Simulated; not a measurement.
# F2GeH2O: molecular dynamics, part 2 of 2

Aim: follow the molecule's vibrations and see whether its bonds hold. The start is relaxed first. Runs: 150 steps of 0.5 fs under a Nosé-Hoover thermostat at 1000 K; 150 steps of 0.5 fs at constant energy, with velocities drawn for 700 K. SMILES of the start: [OH][GeH]([F])[F].

RKS revPBE-D4/def2-SVP. The steps go on from the part before.

## 7. Run 2

150 steps of 0.5 fs at constant energy, with velocities drawn for 700 K, starting from the last frame of an earlier run, with new velocities. H is given a mass of 2.014 u.

The input, input.yaml:

```yaml
crystal:
  periodic: [false, false, false]
  atoms:
    - { symbol: Ge, position_ang: [0.109526, -0.07612, 0.031442] }
    - { symbol: F, position_ang: [0.135507, 0.130079, 1.813333] }
    - { symbol: H, position_ang: [1.598423, 0.097186, -0.499208] }
    - { symbol: F, position_ang: [-1.001051, 1.183861, -0.544218] }
    - { symbol: O, position_ang: [-0.712413, -1.538818, -0.479788] }
    - { symbol: H, position_ang: [-1.64093, -1.404583, -0.582853] }
basis:
  gaussian: { orbitals: def2-SVP }
hamiltonian:
  xc: revpbe
  dispersion: d4
md:
  timestep: 0.5
  n_steps: 150
  ensemble: nve
  temperature: 700.0
  initial_velocities: maxwell_boltzmann
  seed: 618401
  masses: [{ species: H, mass: 2.014 }]
```

Run with:

```sh
$ dft run input.yaml --threads 1 --pin off --max-ram 2048MiB --backend cpu --events-out ev --progress --plain --runs-dir out
```

Standard output (excerpt; [...] marks lines left out):

```text
Warning: RAYON_NUM_THREADS=1 ignored (pool sized by the plan → 1); use --threads N
[...]
Functional definition: revPBE
[...]
906 factors; their error is unknown
[...]
mean field -64014.00952855 eV, -2352.4714599200 hartree, gradient 1.2e-5 eV, S^2 0.000000; 0 other end points of the search recorded, 0 dependent functions left out
[...]
reference -64014.00956322 eV, -2352.4714611943 hartree; 30, 30 occupied and 54, 54 virtual orbitals, 906 factors
md step     0: t =     0.00 fs  T =   700.0 K  F+E_penalty+E_count = -64014.28439356 eV  E_kin = 0.361928 eV  conserved = -64013.92246556 eV  (25 SCF iters)
[...]
md step    19: t =     9.50 fs  T =   591.5 K  F+E_penalty+E_count = -64014.22843871 eV  E_kin = 0.305851 eV  conserved = -64013.92258792 eV  (27 SCF iters, 3 dispersion substeps)
[...]
md step    38: t =    19.00 fs  T =   501.9 K  F+E_penalty+E_count = -64014.18192666 eV  E_kin = 0.259477 eV  conserved = -64013.92244963 eV  (26 SCF iters, 3 dispersion substeps)
[...]
md step    57: t =    28.50 fs  T =   391.4 K  F+E_penalty+E_count = -64014.12485166 eV  E_kin = 0.202375 eV  conserved = -64013.92247715 eV  (26 SCF iters, 3 dispersion substeps)
[...]
md step    74: t =    37.00 fs  T =   291.6 K  F+E_penalty+E_count = -64014.07296300 eV  E_kin = 0.150790 eV  conserved = -64013.92217328 eV  (25 SCF iters, 3 dispersion substeps)
md step    75: t =    37.50 fs  T =   257.4 K  F+E_penalty+E_count = -64014.05495380 eV  E_kin = 0.133070 eV  conserved = -64013.92188356 eV  (27 SCF iters, 3 dispersion substeps)
```

## 8. More of the same log: dynamics from the last frame of an earlier run

Output, continued (excerpt; [...] marks lines left out):

```text
md step    76: t =    38.00 fs  T =   239.1 K  F+E_penalty+E_count = -64014.04524818 eV  E_kin = 0.123606 eV  conserved = -64013.92164251 eV  (27 SCF iters, 3 dispersion substeps)
[...]
md step    94: t =    47.00 fs  T =   346.4 K  F+E_penalty+E_count = -64014.10135088 eV  E_kin = 0.179122 eV  conserved = -64013.92222900 eV  (27 SCF iters, 3 dispersion substeps)
[...]
md step   112: t =    56.00 fs  T =   547.5 K  F+E_penalty+E_count = -64014.20553978 eV  E_kin = 0.283076 eV  conserved = -64013.92246416 eV  (26 SCF iters, 3 dispersion substeps)
[...]
md step   130: t =    65.00 fs  T =   738.7 K  F+E_penalty+E_count = -64014.30472616 eV  E_kin = 0.381939 eV  conserved = -64013.92278694 eV  (26 SCF iters, 3 dispersion substeps)
[...]
md step   149: t =    74.50 fs  T =   699.0 K  F+E_penalty+E_count = -64014.28384653 eV  E_kin = 0.361403 eV  conserved = -64013.92244334 eV  (26 SCF iters, 3 dispersion substeps)
[...]
md step   150: t =    75.00 fs  T =   697.8 K  F+E_penalty+E_count = -64014.28302333 eV  E_kin = 0.360765 eV  conserved = -64013.92225810 eV  (26 SCF iters, 3 dispersion substeps)
Total energy: -64014.28305821 eV, -2352.4815119498 hartree
Atom 0 at     0.065880    -0.065906     0.026203 Å, force     1.036511     0.436765    -1.634404 eV/Å
Atom 1 at     0.103447     0.067716     1.738741 Å, force    -0.146008     0.021111     0.998311 eV/Å
Atom 2 at     1.536691     0.168308    -0.560198 Å, force    -0.871545    -0.349676     0.309312 eV/Å
Atom 3 at    -0.887449     1.327113    -0.517110 Å, force     0.011546    -0.560143     0.195052 eV/Å
Atom 4 at    -0.622762    -1.650024    -0.453793 Å, force     1.950734     0.773074    -0.637092 eV/Å
Atom 5 at    -1.486604    -1.723664    -0.091515 Å, force    -1.981239    -0.321131     0.768820 eV/Å
Dipole moment:    -0.011094    -0.220608    -0.070376 e Å
```

Wall time 2.4 min (1 thread of Intel Xeon 6975P-C (Granite Rapids), shared host); peak memory 0.13 GiB.

## 9. The trajectory

The trajectory, every 6 steps (energies from step 0):

```csv
time (fs),T (K),potential energy change (meV/atom),total energy change (meV/atom)
0.0,700,0.0,0.00
3.0,529,14.8,0.02
6.0,439,22.5,0.08
9.0,553,12.7,0.02
12.0,550,12.9,-0.06
15.0,289,35.5,0.11
18.0,461,20.6,-0.01
21.0,548,13.1,0.01
24.0,464,20.3,-0.02
27.0,291,35.4,0.12
30.0,465,20.3,-0.02
33.0,469,19.9,0.02
36.0,374,28.1,-0.02
39.0,274,36.8,0.13
42.0,557,12.2,-0.10
45.0,372,28.3,0.09
48.0,358,29.5,0.00
51.0,370,28.6,0.12
54.0,649,4.3,-0.10
57.0,452,21.5,0.06
60.0,441,22.4,0.04
63.0,619,7.0,0.04
66.0,748,-4.2,-0.07
69.0,520,15.6,0.10
72.0,600,8.6,0.02
75.0,698,0.2,0.03
```

time (fs), T (K) and a bar:
```
      0.0        700 ############################
      3.5        524 ################
      6.5        431 ##########
     10.0        621 ######################
     13.0        418 #########
     16.5        368 ######
     19.5        517 ################
     23.0        530 #################
     26.0        293 #
     29.5        449 ###########
     32.5        470 #############
     36.0        374 ######
     39.0        274 
     42.5        547 ##################
     45.5        352 #####
     49.0        351 #####
     52.0        468 #############
     55.5        593 #####################
     58.5        379 #######
     62.0        571 ###################
     65.0        739 ##############################
     68.5        554 ##################
     71.5        562 ###################
     75.0        698 ###########################
```

## 10. Snapshots as a file

Extended XYZ, with forces in eV/Å:

```xyz
6
time_fs=9.5 T=592 dE=0.0560
Ge    0.105   -0.084    0.024    1.354   -0.121    1.339
F     0.116    0.197    1.810   -0.011   -0.513   -1.178
H     1.572    0.171   -0.497   -0.589   -0.343    0.161
F    -0.959    1.153   -0.476   -0.892    1.178   -0.516
O    -0.710   -1.562   -0.535   -1.124    0.222    0.300
H    -1.696   -1.343   -0.483    1.261   -0.423   -0.107
6
time_fs=19.0 T=502 dE=0.1025
Ge    0.111   -0.093    0.032   -0.382   -0.637    0.414
F     0.095    0.240    1.758    0.079   -0.548    0.055
H     1.482    0.138   -0.494    0.905   -0.117   -0.347
F    -0.951    1.169   -0.429   -0.841    0.993   -0.607
O    -0.708   -1.585   -0.577   -1.371    0.957    0.915
H    -1.692   -1.360   -0.395    1.610   -0.648   -0.431
6
time_fs=28.0 T=353 dE=0.1794
Ge    0.114   -0.108    0.043    0.740    0.830   -2.323
F     0.079    0.260    1.711    0.181   -0.360    1.484
H     1.648    0.052   -0.584   -1.550   -0.293    0.662
F    -0.976    1.222   -0.408    0.348   -0.347   -0.275
O    -0.701   -1.577   -0.584    1.583    0.139    0.216
H    -1.631   -1.503   -0.383   -1.301    0.032    0.235
6
time_fs=37.5 T=257 dE=0.2294
Ge    0.119   -0.113    0.032   -3.504    1.653   -0.039
F     0.070    0.263    1.719    0.218   -0.449    0.846
H     1.434   -0.135   -0.507    2.299    0.117   -0.885
F    -0.988    1.265   -0.399    0.996   -1.027   -0.137
O    -0.678   -1.563   -0.569    1.733   -0.258   -0.227
H    -1.596   -1.657   -0.378   -1.743   -0.037    0.443
6
time_fs=47.0 T=346 dE=0.1830
Ge    0.099   -0.100    0.017    1.010    1.069    0.272
F     0.071    0.245    1.764    0.215   -0.573   -0.549
H     1.643   -0.269   -0.583   -1.541    0.493    0.613
F    -0.959    1.267   -0.398    0.543   -0.432   -0.326
O    -0.650   -1.572   -0.550   -1.282   -1.020    0.119
H    -1.606   -1.762   -0.328    1.055    0.463   -0.129
6
time_fs=56.0 T=547 dE=0.0789
Ge    0.085   -0.078    0.006   -0.322   -0.881    1.850
F     0.081    0.205    1.787    0.073   -0.483   -1.046
H     1.473   -0.223   -0.507    0.898    0.320   -0.370
F    -0.911    1.252   -0.411   -0.537    0.850   -0.652
O    -0.635   -1.615   -0.534   -1.753   -0.178    0.691
H    -1.597   -1.766   -0.238    1.641    0.373   -0.473
6
time_fs=65.5 T=752 dE=-0.0271
Ge    0.070   -0.064    0.014    1.609   -1.650    0.368
F     0.094    0.142    1.769   -0.087   -0.241   -0.328
H     1.552   -0.034   -0.538   -0.694    0.082    0.180
F    -0.882    1.270   -0.452   -0.886    1.020   -0.575
O    -0.632   -1.654   -0.503    0.892    0.964    0.097
H    -1.526   -1.727   -0.159   -0.834   -0.175    0.258
6
time_fs=75.0 T=698 dE=0.0014
Ge    0.066   -0.066    0.026    1.036    0.437   -1.634
F     0.103    0.068    1.739   -0.146    0.021    0.998
H     1.537    0.168   -0.560   -0.872   -0.350    0.309
F    -0.887    1.327   -0.517    0.011   -0.560    0.195
O    -0.623   -1.650   -0.454    1.951    0.773   -0.637
H    -1.487   -1.724   -0.091   -1.981   -0.321    0.769
```

Reading of run 2. The temperature starts at 700 K and averages 506 K in the second half, where it ranges from 239 to 752 K. The total energy strays from its start by at most 0.15 meV/atom, 0.4 % of the mean kinetic energy, so a step of 0.5 fs is short enough over this time. The bonds all hold.

## 11. Results

What follows sums up all 2 parts.

```
                                     quantity                                    value
                      relaxation of the start                  7 moves, 0.250 eV lower
                                run 1: length                      150 steps of 0.5 fs
      run 1: temperature, first and last step                           1000 and 897 K
              run 1: temperature, second half            mean 532 K, from 207 to 939 K
         run 1: potential energy, second half  +46 meV/atom from this run's first step
run 1: largest change of the conserved energy                            0.32 meV/atom
                run 1: bonds formed or broken                                        0
                                run 2: length                      150 steps of 0.5 fs
      run 2: temperature, first and last step                            700 and 698 K
              run 2: temperature, second half            mean 506 K, from 239 to 752 K
         run 2: potential energy, second half  +17 meV/atom from this run's first step
    run 2: largest change of the total energy                            0.15 meV/atom
                run 2: bonds formed or broken                                        0
```

**Reading.** Mean temperatures of the second halves: 532 K, 506 K. No bond formed or broke in any run. 75 fs on 6 atoms is far too short and small for converged averages. The nuclei move classically, without zero-point motion, which matters most for hydrogen.
